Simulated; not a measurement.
# BAs5: a trial structure relaxed, part 2 of 3

Where does this trial cell of BAs5 go when cell and atoms are let free?

DFT PBE, scalar-relativistic, plane waves, PAW. The steps go on from the part before.

**3. Final relaxation**

Input file input.yaml:

```yaml
crystal:
  lattice:
    - [5.68727703, 0.0, 0.0]
    - [-2.84363852, 4.92532639, 0.0]
    - [0.0, 0.0, 4.73866399]
  atoms:
    - { symbol: B, position: [0.0, 0.0, 0.0] }
    - { symbol: As, position: [0.5, 0.0, 0.5] }
    - { symbol: As, position: [0.5, 0.5, 0.5] }
    - { symbol: As, position: [0.0, 0.5, 0.5] }
    - { symbol: As, position: [0.33333333, 0.66666667, 0.0] }
    - { symbol: As, position: [0.66666667, 0.33333333, 0.0] }
basis:
  ecutwfc: 420
kpoints:
  mp_grid: { grid: [12, 12, 8] }
hamiltonian:
  xc: pbe
scf:
  occupations: { method: gaussian, width: 0.1 }
output:
  forces: true
  stress: true
  eigenvalues: true
  write_density: true
  write_potential: true
  elf: true
  volumetric_format: npy
relax:
  adjacent_minimum: "off"
  f_tol: 0.01
  max_steps: 80
  cell: { stress_tol: 0.05 }
```

The run is started by

```sh
dft run input.yaml --threads 1 --pin off --max-ram 2048MiB --backend cpu --events-out ev --progress --plain --runs-dir out
```

Output:

```text
Warning: RAYON_NUM_THREADS=1 ignored (pool sized by the plan → 1); use --threads N
Engine: dft, x86_64-unknown-linux-gnu
Pseudopotentials: kind: paw
Pseudopotential: B, paw, valence charge 3, recommended cutoff 420 eV (normal), B.paw
Pseudopotential: As, paw, valence charge 15, recommended cutoff 420 eV (normal), As.paw
Functional definition: PBE
  parameter kappa = 0.804
  parameter beta = 0.06672455060314922
  exchange = pbe_x(kappa = kappa, mu = beta*pi^2/3)
  correlation = pbe_c(beta = beta)
Crystal: 6 atoms, lattice volume = 132.738 Å³
Basis set: ecut = 420 eV, 2631 PW (Γ), exchange–correlation on 80×80×64 points (8 copies of the dense FFT grid, shifted against one another)
Bands: 47, of which v1, the nominal top of the filled ones, is band 39 counted from 1 (38 counted from 0)
Symmetry: 24 space group operations
Space group: P6/mmm (ITA 191), of the structure as read, at distance tolerance 5.1e-5 Å
k-points: 95 of 1152
Non-local potential: B, projectors of the file, l = 0: 2, l = 1: 2, l = 2: 1
Non-local potential: As, projectors of the file, l = 0: 2, l = 1: 2, l = 2: 3, l = 3: 1
PAW form: soft (Blöchl's): semilocal exchange-correlation on the pseudo side does not see the compensation charge
PAW one-centre angular grid: B, 110 points (default); XC on 64 Gauss nodes
PAW one-centre angular grid: As, 590 points (default); XC on 64 Gauss nodes
Initial density: superposition of atomic densities (neutral atoms: chi_scale 0, normalization atom), corrected by the library's trained network
Initial wavefunctions: pseudopotential atomic-orbital guess
Functional: x = pbe(κ = 0.804, μ = 0.2195149727645171), c = pbe(β = 0.06672455060314922)
SCF iter   1: F=—  HF=-24429.525235 eV  |F-HF|=—  |Δ(HF+E_count)|=         —  Δρ=2.28e-3  dr2=1.92e-2  ethr=1.77e-3  ⟨swp⟩=6.4  Hψ=16087  notcnv=0
preconditioner: auto → LDOS  [metal: Δε(μ)=0.016 eV  Ē_g=7.543 eV  σ=0.100 eV  W_gap=0.09  n_scr=26 (ndim 8)  ℏωp=17.1 eV  f_vac=0.026  D(μ)=4.64/eV (n_scr^D=26)  β→1.0]
SCF iter   2: F=—  HF=-24429.522730 eV  |F-HF|=—  |Δ(HF+E_count)|=   2.50e-3  Δρ=6.47e-4  dr2=8.34e-4  ethr=2.46e-5  ⟨swp⟩=2.4  Hψ=6181  notcnv=0  defer=1
SCF iter   3: F=—  HF=-24429.522685 eV  |F-HF|=—  |Δ(HF+E_count)|=   4.53e-5  Δρ=2.03e-4  dr2=8.42e-5  ethr=1.07e-6  ⟨swp⟩=2.0  Hψ=8021  notcnv=0  defer=1
SCF iter   4: F=—  HF=-24429.522597 eV  |F-HF|=—  |Δ(HF+E_count)|=   8.85e-5  Δρ=6.70e-5  dr2=2.04e-5  ethr=1.08e-7  ⟨swp⟩=2.0  Hψ=8016  notcnv=0  defer=1
SCF iter   5: F=—  HF=-24429.522605 eV  |F-HF|=—  |Δ(HF+E_count)|=   8.42e-6  Δρ=1.70e-5  dr2=7.34e-7  ethr=2.62e-8  ⟨swp⟩=2.0  Hψ=7987  notcnv=0  defer=1
SCF iter   6: F=-24429.522605 eV  HF=-24429.522605 eV  |F-HF|=2.20e-9  |Δ(HF+E_count)|=   2.54e-7  Δρ=3.46e-6  dr2=3.21e-8  ethr=1.28e-10  ⟨swp⟩=11.3  Hψ=27396  notcnv=0
SCF 1 converged in 6 iterations: F = -24429.522605 eV  dr2 = 3.21e-8
relax step   1: F+E_penalty+E_count = -24429.52260520 eV  Δ(F+E_penalty+E_count) = +0.000e0 eV  max|allowed force component| = 1.687e-18 eV/Å  Δτ_max = 0.0000 Å  P = -3.240 GPa  Ω = 132.738 Å³  (6 SCF iters, dr2 threshold 1.00e-7 eV, accepted)
Crystal: 6 atoms, lattice volume = 120.500 Å³
Basis set: ecut = 420 eV, 2337 PW (Γ), exchange–correlation on 80×80×64 points (8 copies of the dense FFT grid, shifted against one another)
Initial density: handed on by an earlier stage of this run
Initial wavefunctions: those handed on with the density
iter 1 solved again at ethr=4.90e-5 eV; its pass at ethr=3.10e-3 eV (dr2=3.82e-2 eV) is discarded
SCF iter   1: F=—  HF=-24429.650207 eV  |F-HF|=—  |Δ(HF+E_count)|=         —  Δρ=3.73e-3  dr2=3.85e-2  ethr=4.90e-5  ⟨swp⟩=1.2  Hψ=20072  notcnv=0
preconditioner: auto → LDOS  [metal: Δε(μ)=0.002 eV  Ē_g=7.998 eV  σ=0.100 eV  W_gap=0.01  n_scr=26 (ndim 8)  ℏωp=17.9 eV  f_vac=0.016  D(μ)=4.62/eV (n_scr^D=26)  β→1.0]
SCF iter   2: F=—  HF=-24429.643827 eV  |F-HF|=—  |Δ(HF+E_count)|=   6.38e-3  Δρ=1.05e-3  dr2=3.00e-3  ethr=4.90e-5  ⟨swp⟩=2.0  Hψ=5123  notcnv=0
SCF iter   3: F=—  HF=-24429.643900 eV  |F-HF|=—  |Δ(HF+E_count)|=   7.36e-5  Δρ=3.01e-4  dr2=1.68e-4  ethr=3.84e-6  ⟨swp⟩=2.0  Hψ=7618  notcnv=0
SCF iter   4: F=—  HF=-24429.643612 eV  |F-HF|=—  |Δ(HF+E_count)|=   2.88e-4  Δρ=1.21e-4  dr2=2.81e-5  ethr=2.16e-7  ⟨swp⟩=2.0  Hψ=8186  notcnv=0
SCF iter   5: F=—  HF=-24429.643637 eV  |F-HF|=—  |Δ(HF+E_count)|=   2.58e-5  Δρ=2.79e-5  dr2=1.30e-6  ethr=3.61e-8  ⟨swp⟩=2.0  Hψ=7217  notcnv=0
SCF iter   6: F=-24429.643638 eV  HF=-24429.643638 eV  |F-HF|=1.88e-8  |Δ(HF+E_count)|=   8.55e-7  Δρ=5.30e-6  dr2=9.70e-8  ethr=7.69e-10  ⟨swp⟩=9.1  Hψ=28625  notcnv=0
SCF 2 converged in 6 iterations: F = -24429.643638 eV  dr2 = 9.70e-8
relax step   2: F+E_penalty+E_count = -24429.64363830 eV  Δ(F+E_penalty+E_count) = -1.210e-1 eV  max|allowed force component| = 6.385e-19 eV/Å  Δτ_max = 0.0000 Å  P = +1.993 GPa  Ω = 120.500 Å³  energy of the carried Pulay correction = +2.012e-3 eV  (6 SCF iters, dr2 threshold 6.00e-7 eV, accepted)
Crystal: 6 atoms, lattice volume = 121.379 Å³
Basis set: ecut = 420 eV, 2363 PW (Γ), exchange–correlation on 80×80×64 points (8 copies of the dense FFT grid, shifted against one another)
iter 1 solved again at ethr=2.95e-6 eV; its pass at ethr=3.10e-3 eV (dr2=2.30e-3 eV) is discarded
SCF iter   1: F=—  HF=-24429.722180 eV  |F-HF|=—  |Δ(HF+E_count)|=         —  Δρ=1.07e-3  dr2=2.33e-3  ethr=2.95e-6  ⟨swp⟩=2.0  Hψ=23824  notcnv=0
preconditioner: auto → LDOS  [metal: Δε(μ)=0.009 eV  Ē_g=7.973 eV  σ=0.100 eV  W_gap=0.05  n_scr=26 (ndim 8)  ℏωp=17.8 eV  f_vac=0.020  D(μ)=4.32/eV (n_scr^D=26)  β→1.0]
SCF iter   2: F=—  HF=-24429.721945 eV  |F-HF|=—  |Δ(HF+E_count)|=   2.35e-4  Δρ=2.18e-4  dr2=9.02e-5  ethr=2.95e-6  ⟨swp⟩=2.0  Hψ=5210  notcnv=0
SCF iter   3: F=—  HF=-24429.721972 eV  |F-HF|=—  |Δ(HF+E_count)|=   2.75e-5  Δρ=5.37e-5  dr2=6.84e-6  ethr=1.16e-7  ⟨swp⟩=2.0  Hψ=8172  notcnv=0
SCF iter   4: F=—  HF=-24429.721967 eV  |F-HF|=—  |Δ(HF+E_count)|=   4.55e-6  Δρ=1.79e-5  dr2=2.95e-7  ethr=7.69e-10  ⟨swp⟩=11.0  Hψ=40343  notcnv=0
SCF iter   5: F=-24429.721967 eV  HF=-24429.721967 eV  |F-HF|=1.08e-8  |Δ(HF+E_count)|=   2.56e-7  Δρ=4.37e-6  dr2=2.02e-8  ethr=3.78e-10  ⟨swp⟩=8.1  Hψ=30620  notcnv=0
SCF 3 converged in 5 iterations: F = -24429.721967 eV  dr2 = 2.02e-8
relax step   3: F+E_penalty+E_count = -24429.72196724 eV  Δ(F+E_penalty+E_count) = -7.833e-2 eV  max|allowed force component| = 1.735e-18 eV/Å  Δτ_max = 0.0000 Å  P = +1.359 GPa  Ω = 121.379 Å³  energy of the carried Pulay correction = +1.896e-3 eV  (5 SCF iters, dr2 threshold 6.00e-7 eV, accepted)
[... 10 lines left out ...]
relax step   4: F+E_penalty+E_count = -24429.82261210 eV  Δ(F+E_penalty+E_count) = -1.006e-1 eV  max|allowed force component| = 9.336e-19 eV/Å  Δτ_max = 0.0000 Å  P = +1.876 GPa  Ω = 119.542 Å³  energy of the carried Pulay correction = +2.259e-3 eV  (5 SCF iters, dr2 threshold 6.00e-7 eV, accepted)
[... 10 lines left out ...]
relax step   5: F+E_penalty+E_count = -24429.87616358 eV  Δ(F+E_penalty+E_count) = -5.355e-2 eV  max|allowed force component| = 8.674e-18 eV/Å  Δτ_max = 0.0000 Å  P = +0.561 GPa  Ω = 121.419 Å³  energy of the carried Pulay correction = +2.016e-3 eV  (5 SCF iters, dr2 threshold 6.00e-7 eV, accepted)
[... 9 lines left out ...]
relax step   6: F+E_penalty+E_count = -24429.88173610 eV  Δ(F+E_penalty+E_count) = -5.573e-3 eV  max|allowed force component| = 1.735e-18 eV/Å  Δτ_max = 0.0000 Å  P = -0.069 GPa  Ω = 122.547 Å³  energy of the carried Pulay correction = +1.813e-3 eV  (4 SCF iters, dr2 threshold 6.00e-7 eV, accepted)
[... 7 lines left out ...]
relax step   7: F+E_penalty+E_count = -24429.88181182 eV  Δ(F+E_penalty+E_count) = -7.572e-5 eV  max|allowed force component| = 4.626e-18 eV/Å  Δτ_max = 0.0000 Å  P = -0.002 GPa  Ω = 122.420 Å³  energy of the carried Pulay correction = +1.833e-3 eV  (3 SCF iters, dr2 threshold 4.06e-8 eV, accepted)
Basis set: ecut = 420 eV, 2411 PW (Γ), exchange–correlation on 72×72×72 points (8 copies of the dense FFT grid, shifted against one another)
Initial wavefunctions: pseudopotential atomic-orbital guess (no wavefunctions were taken with the density)
iter 1 solved again at ethr=1.45e-8 eV; its pass at ethr=3.10e-3 eV (dr2=1.13e-5 eV) is discarded
SCF iter   1: F=—  HF=-24429.881233 eV  |F-HF|=—  |Δ(HF+E_count)|=         —  Δρ=9.66e-5  dr2=1.00e-6  ethr=1.45e-8  ⟨swp⟩=3.2  Hψ=25952  notcnv=0
preconditioner: auto → LDOS  [metal: Δε(μ)=0.011 eV  Ē_g=7.984 eV  σ=0.100 eV  W_gap=0.06  n_scr=28 (ndim 8)  ℏωp=17.8 eV  f_vac=0.021  D(μ)=2.73/eV (n_scr^D=20)  β→1.0]
SCF iter   2: F=—  HF=-24429.881265 eV  |F-HF|=—  |Δ(HF+E_count)|=   3.19e-5  Δρ=1.88e-5  dr2=5.14e-7  ethr=1.28e-9  ⟨swp⟩=2.1  Hψ=8295  notcnv=0
SCF iter   3: F=—  HF=-24429.881264 eV  |F-HF|=—  |Δ(HF+E_count)|=   1.77e-6  Δρ=7.54e-6  dr2=1.54e-8  ethr=6.59e-10  ⟨swp⟩=2.0  Hψ=8200  notcnv=0
SCF iter   4: F=—  HF=-24429.881264 eV  |F-HF|=—  |Δ(HF+E_count)|=   9.24e-8  Δρ=1.22e-6  dr2=5.05e-10  ethr=1.97e-11  ⟨swp⟩=2.0  Hψ=8202  notcnv=0
SCF iter   5: F=-24429.881264 eV  HF=-24429.881264 eV  |F-HF|=2.18e-11  |Δ(HF+E_count)|=   2.49e-9  Δρ=1.02e-7  dr2=1.65e-11  ethr=1.00e-12  ⟨swp⟩=6.3  Hψ=22034  notcnv=0
SCF 8 converged in 5 iterations: F = -24429.881264 eV  dr2 = 1.65e-11
relax step   8: F+E_penalty+E_count = -24429.88126370 eV  Δ(F+E_penalty+E_count) = +5.481e-4 eV  max|allowed force component| = 4.626e-18 eV/Å  Δτ_max = 0.0000 Å  P = +0.010 GPa  Ω = 122.420 Å³  stress off target by 2.93e-2 GPa  SCF on the basis re-selected at this cell (its energy is not comparable with the rows above)  (5 SCF iters)
basis re-selected at this cell: Δ(F+E_penalty+E_count) = +5.481e-4 eV, ΔP = +0.012 GPa vs the last step (what re-selecting the basis moved, of the pressure what is left beyond the Pulay correction that the steps carried, after the strain that the cell walked since its last selection, with what the two solves' SCF thresholds leave and, on support functions, any second-order correction that the steps lacked; it is no measure of the basis error at this ecutwfc). The dense FFT grid was sized anew with the basis: this SCF ran on 36×36×36 points, the steps before it on 40×40×32, so part of this shift can come from that change (see relax.cell in the input reference). This SCF's stress stands 2.93e-2 GPa from its target on what of the cell is left free (relax.cell.stress_tol is 5.00e-2 GPa) and its largest allowed force component is 4.63e-18 eV/Å (relax.f_tol is 1.00e-2 eV/Å): within both
SCF converged after 5 iterations
Free energy (F): -24429.881264 eV
Harris-Foulkes:  -24429.881264 eV  (|F-HF|=2.18e-11)
Internal energy: -24429.867594 eV  (E = F + TS)
E sigma→0 (E₀):  -24429.874429 eV
Entropy (-TS):   -0.013670 eV (-2.278 meV/atom)
Fermi energy:    9.685105 eV
--- Per-component energies (eV) ---
  E_band       = -1223.155660
  E_kinetic    = 541.763662
  E_local      = -9363.615261  (includes V_loc(G=0)·N_el)
  E_nonlocal   = -3338.408894
  E_hartree    = 5098.895337
  E_xc         = -422.776016
  E_vxc        = -426.814893  (∫ρ·V_xc dr)
  E_paw        = -9248.909243  (= ΣΔE_a)
  E_vpaw       = 1166.129115  (= ΣTr[D̂ρ^β])
  E_aug_tail   = 0.000037  (compensation charges beyond the density's cutoff)
  E_ewald      = -7696.817215
  E_smearing   = -0.013670  (= −TS)
  E_closure    = 0.000000  (closes the sum)
  Σ components = -24429.881264   (vs F -24429.881264, Δ=0.00e0)
--- Forces (eV/Å), atoms counted from 1 ---
  atom   1  B      0.00000000     0.00000000     0.00000000
  atom   2  As    -0.00000000     0.00000000     0.00000000
  atom   3  As     0.00000000    -0.00000000     0.00000000
  atom   4  As    -0.00000000    -0.00000000     0.00000000
  atom   5  As    -0.00000000     0.00000000     0.00000000
  atom   6  As     0.00000000    -0.00000000    -0.00000000
  max |Σ_I F_I| component: 1.45e-30 eV/Å
--- Stress (GPa, compression-positive) ---
        0.000353       0.000000       0.000000
       -0.000000       0.000353       0.000000
        0.000000       0.000000       0.029269
  P = ⅓ Tr σ = 0.0100 GPa (0.100 kbar)
--- Band table (eV; the first three rows and the last of 95) ---
  k-point 0: bands = ["-26.6783", "-26.6698", "-26.6698", "-26.6657", "-26.6652", "-26.6652", "-26.6621", "-26.6621", "-26.6514", "-26.6514", "-26.5535", "-26.5151", "-26.5151", "-26.5020", "-26.4583", "-26.4583", "-26.4364", "-26.4238", "-26.4238", "-26.4166", "-26.4166", "-26.4107", "-26.4085", "-26.4085", "-26.3656", "-5.2447", "-1.0701", "-0.2333", "0.6424", "0.6424", "3.1292", "3.9134", "5.0676", "5.3597", "5.3597", "7.3496", "7.3496", "8.2384", "8.9786", "8.9786", "9.2731", "9.2731", "10.9926", "13.8824", "14.0599", "14.0599", "14.7673"]
  k-point 1: bands = ["-26.6782", "-26.6700", "-26.6700", "-26.6663", "-26.6650", "-26.6650", "-26.6621", "-26.6621", "-26.6514", "-26.6514", "-26.5536", "-26.5151", "-26.5151", "-26.5014", "-26.4585", "-26.4585", "-26.4365", "-26.4238", "-26.4238", "-26.4165", "-26.4165", "-26.4107", "-26.4084", "-26.4084", "-26.3656", "-5.1769", "-1.3907", "-0.1659", "0.6729", "0.6729", "3.6146", "3.6296", "5.0841", "5.4170", "5.4170", "6.8813", "6.8813", "8.6802", "8.7937", "8.7937", "9.9066", "9.9066", "10.8003", "13.8722", "14.0670", "14.0670", "14.2564"]
  k-point 2: bands = ["-26.6778", "-26.6705", "-26.6705", "-26.6677", "-26.6645", "-26.6645", "-26.6620", "-26.6620", "-26.6515", "-26.6515", "-26.5536", "-26.5151", "-26.5151", "-26.5000", "-26.4590", "-26.4590", "-26.4368", "-26.4238", "-26.4238", "-26.4163", "-26.4163", "-26.4107", "-26.4082", "-26.4082", "-26.3656", "-4.9852", "-2.0529", "0.0239", "0.7505", "0.7505", "2.9839", "4.8384", "5.1254", "5.5743", "5.5743", "6.1739", "6.1739", "8.3632", "8.3632", "9.7172", "10.4189", "11.0828", "11.0828", "12.1849", "14.1157", "14.1157", "14.8554"]
  k-point 94: bands = ["-26.6755", "-26.6755", "-26.6717", "-26.6681", "-26.6676", "-26.6676", "-26.6633", "-26.6543", "-26.6543", "-26.6452", "-26.5029", "-26.5029", "-26.4878", "-26.4769", "-26.4769", "-26.4535", "-26.4425", "-26.4300", "-26.4292", "-26.4292", "-26.4195", "-26.4195", "-26.4158", "-26.4158", "-26.4084", "-2.9813", "-2.9813", "-1.6144", "-1.6144", "0.1309", "2.9004", "6.5118", "6.5118", "7.0945", "7.4152", "7.4152", "7.4193", "9.6832", "9.6832", "9.8428", "9.8428", "11.4331", "12.0649", "12.0649", "12.2522", "12.4139", "12.4425"]
--- Relaxed structure (7 steps of the walk, 7 accepted, 1 SCFs on fresh bases) ---
  F+E_penalty+E_count = -24429.88126370 eV   max|allowed force component| = 4.626e-18 eV/Å   (the final SCF, on the basis selected at the relaxed cell)
  cell:  # Å, volume = 122.4204 Å³
    - [5.251571248644701, 2.665595640650666e-9, 2.7735130744029725e-34]
    - [-2.6257856266308237, 4.547994109777479, 6.0514868981287466e-34]
    - [-7.081800030970315e-34, 7.156345294454214e-34, 5.125600227844162]
  atoms:
    - { symbol: B, position: [1.4096680181271094e-33, 1.3468668136426175e-34, -1.1995297093522945e-35] }
    - { symbol: As, position: [0.5, -7.867584173610286e-35, 0.5] }
    - { symbol: As, position: [0.5, 0.5, 0.5] }
    - { symbol: As, position: [2.8087614196007055e-35, 0.5, 0.5] }
    - { symbol: As, position: [0.3333333333333333, 0.6666666666666666, 3.288122615048053e-35] }
    - { symbol: As, position: [0.6666666666666666, 0.33333333333333337, -2.939553393624505e-34] }
```

Run time: 2.9 min. Hardware: 1 thread of Intel Xeon Platinum 8488C (Sapphire Rapids), shared host; peak memory 0.74 GiB.

Step by step:

```csv
step,energy from step 1 (eV/cell),largest force component (eV/Å),pressure (GPa),volume (Å³)
1,0.0000,0.0000,-3.24,132.74
2,-0.1210,0.0000,1.99,120.50
3,-0.1994,0.0000,1.36,121.38
4,-0.3000,0.0000,1.88,119.54
5,-0.3536,0.0000,0.56,121.42
6,-0.3591,0.0000,-0.07,122.55
7,-0.3592,0.0000,0.00,122.42
8,-0.3587,0.0000,0.01,122.42
```

Step 1 is the start. Step 8 repeats the geometry before it on a plane-wave basis chosen anew for that cell, so its energy need not be comparable with the rows above.

|  | before | after | change |
| --- | --- | --- | --- |
| a (Å) | 5.687 | 5.252 | -7.7 % |
| b (Å) | 5.687 | 5.252 | -7.7 % |
| c (Å) | 4.739 | 5.126 | +8.2 % |
| volume (Å³/atom) | 22.12 | 20.40 | -7.8 % |
| shortest distance (Å) | 2.844 | 2.626 | -7.7 % |
| space group (0.01 Å) | P6/mmm | P6/mmm | same |

The run keeps the 24 symmetry operations of the start, so it could not have lowered the symmetry.

Density in a lattice plane of the grid's cell (edges 5.25 and 5.25 Å, at 0.000 of the third edge), which holds B and As.

Values in e/Å³, 12 rows by 12 columns:
```
 0.55  0.42  0.19  0.14  0.20  0.30  0.30  0.20  0.13  0.18  0.41  0.56
 0.33  0.19  0.16  0.29  0.74  1.29  0.68  0.28  0.15  0.18  0.32  0.41
 0.14  0.14  0.29  1.38  9.63  8.87  1.28  0.28  0.13  0.14  0.18  0.18
 0.12  0.20  0.74  9.63 33.81  9.63  0.74  0.20  0.12  0.13  0.15  0.13
 0.16  0.30  1.29  8.87  9.63  1.39  0.31  0.17  0.20  0.28  0.28  0.20
 0.19  0.30  0.68  1.28  0.74  0.31  0.20  0.31  0.74  1.28  0.68  0.30
 0.16  0.20  0.28  0.28  0.20  0.17  0.31  1.39  9.63  8.87  1.29  0.30
 0.12  0.13  0.15  0.13  0.12  0.20  0.74  9.63 33.81  9.63  0.74  0.20
 0.14  0.18  0.18  0.14  0.13  0.28  1.28  8.87  9.63  1.38  0.29  0.14
 0.33  0.41  0.32  0.18  0.15  0.28  0.68  1.29  0.74  0.29  0.16  0.19
 0.55  0.56  0.41  0.18  0.13  0.20  0.30  0.30  0.20  0.14  0.19  0.42
 0.29  0.55  0.33  0.14  0.12  0.16  0.19  0.16  0.12  0.14  0.33  0.55
```
Columns run along the first of these edges and rows up along the second, over one cell in 12 and 12 even steps from the bottom left corner. Atoms in the plane (fractional): B at (0.00, 0.00), As at (0.33, 0.67), As at (0.67, 0.33).

ELF in the same plane.

Values, 12 rows by 12 columns:
```
0.64 0.89 0.58 0.28 0.42 0.52 0.52 0.41 0.25 0.57 0.90 0.68
0.86 0.58 0.34 0.54 0.64 0.63 0.64 0.54 0.30 0.57 0.87 0.90
0.38 0.28 0.54 0.62 0.36 0.37 0.63 0.54 0.25 0.37 0.57 0.57
0.20 0.42 0.64 0.36 0.53 0.36 0.64 0.42 0.20 0.25 0.30 0.25
0.26 0.52 0.63 0.37 0.36 0.62 0.51 0.28 0.42 0.54 0.54 0.41
0.30 0.52 0.64 0.63 0.64 0.51 0.34 0.51 0.64 0.63 0.64 0.52
0.26 0.41 0.54 0.54 0.42 0.28 0.51 0.62 0.36 0.37 0.63 0.52
0.20 0.25 0.30 0.25 0.20 0.42 0.64 0.36 0.53 0.36 0.64 0.42
0.38 0.57 0.57 0.37 0.25 0.54 0.63 0.37 0.36 0.62 0.54 0.28
0.86 0.90 0.87 0.57 0.30 0.54 0.64 0.63 0.64 0.54 0.34 0.58
0.64 0.68 0.90 0.57 0.25 0.41 0.52 0.52 0.42 0.28 0.58 0.89
0.01 0.64 0.86 0.38 0.20 0.26 0.30 0.26 0.20 0.38 0.86 0.64
```
Columns run along the first of these edges and rows up along the second, over one cell in 12 and 12 even steps from the bottom left corner. Atoms in the plane (fractional): B at (0.00, 0.00), As at (0.33, 0.67), As at (0.67, 0.33).

Both are smooth fields of the valence electrons: close to the nuclei they are not physical.

The highest ELF values outside the cores: 0.91 in the shell around B, 0.8 Å from B; 0.69 beside As, off the lines to its neighbours, 0.9 Å from As; 0.66 in the shell around As, 0.8 Å from As.

**4. Changed: ecutwfc 350 eV, basis.precision f64, eigensolver.kind davidson, accuracy high**

Input file input.yaml:

```yaml
crystal:
  lattice:
    - [5.2515712486, 2.7e-09, 0.0]
    - [-2.6257856266, 4.5479941098, 0.0]
    - [0.0, 0.0, 5.1256002278]
  atoms:
    - { symbol: B, position: [0.0, 0.0, 0.0] }
    - { symbol: As, position: [0.5, 0.0, 0.5] }
    - { symbol: As, position: [0.5, 0.5, 0.5] }
    - { symbol: As, position: [0.0, 0.5, 0.5] }
    - { symbol: As, position: [0.3333333333, 0.6666666667, 0.0] }
    - { symbol: As, position: [0.6666666667, 0.3333333333, 0.0] }
basis:
  ecutwfc: "350 eV"
  precision: f64
kpoints:
  mp_grid: { grid: [12, 12, 8] }
hamiltonian:
  xc: pbe
scf:
  occupations: { method: gaussian, width: 0.1 }
  eigensolver: { kind: davidson }
output:
  forces: true
  eigenvalues: true
  stress: true
accuracy: high
```

The run is started by

```sh
dft run input.yaml --threads 1 --pin off --max-ram 2048MiB --backend cpu --events-out ev --progress --plain --runs-dir out
```

Output, shortened:

```text
Warning: basis.ecutwfc = 350 eV is below the records' recommended 420 eV, and the density's cutoff is lower with it unless basis.ecutrho_ratio is high enough to keep the records' density cutoff: compare with a run at a higher cutoff
Warning: RAYON_NUM_THREADS=1 ignored (pool sized by the plan → 1); use --threads N
[...]
[... 4 set-up lines as earlier in the session ...]
[...]
--- Forces (eV/Å), atoms counted from 1 ---
  atom   1  B     -0.00000000     0.00000000     0.00000000
  atom   2  As    -0.00000000     0.00000000     0.00000000
  atom   3  As     0.00000000    -0.00000000     0.00000000
  atom   4  As    -0.00000000    -0.00000000     0.00000000
  atom   5  As     0.00000000    -0.00000000     0.00000000
  atom   6  As     0.00000000     0.00000000     0.00000000
[...]
--- Stress (GPa, compression-positive) ---
        0.023542       0.000000       0.000000
       -0.000000       0.023542       0.000000
        0.000000       0.000000       0.018999
  P = ⅓ Tr σ = 0.0220 GPa (0.220 kbar)
--- Band table (eV; the first three rows and the last of 95) ---
[...]
```

It took 22 s on 1 thread of Intel Xeon Platinum 8488C (Sapphire Rapids), shared host; peak memory 0.58 GiB.

| run | ending | energy change | pressure (GPa) | gap (eV) | force (eV/Å) | cycles | time |
| --- | --- | --- | --- | --- | --- | --- | --- |
| step 3 | converged | 0 | 0.0 | 0.00 | 0.00 | - | 2.9 min |
| variant | converged | +4.1 meV/atom | 0.0 | 0.00 | 0.00 | 8 | 22 s |

Changing the cutoff, arithmetic precision, solver and accuracy level moves the energy by +4.1 meV/atom. The log warns that the cutoff is under what these potentials recommend, so the shift holds truncation error. These settings are too coarse to quote as the system's properties.

(Continued in part 3 of 3.)
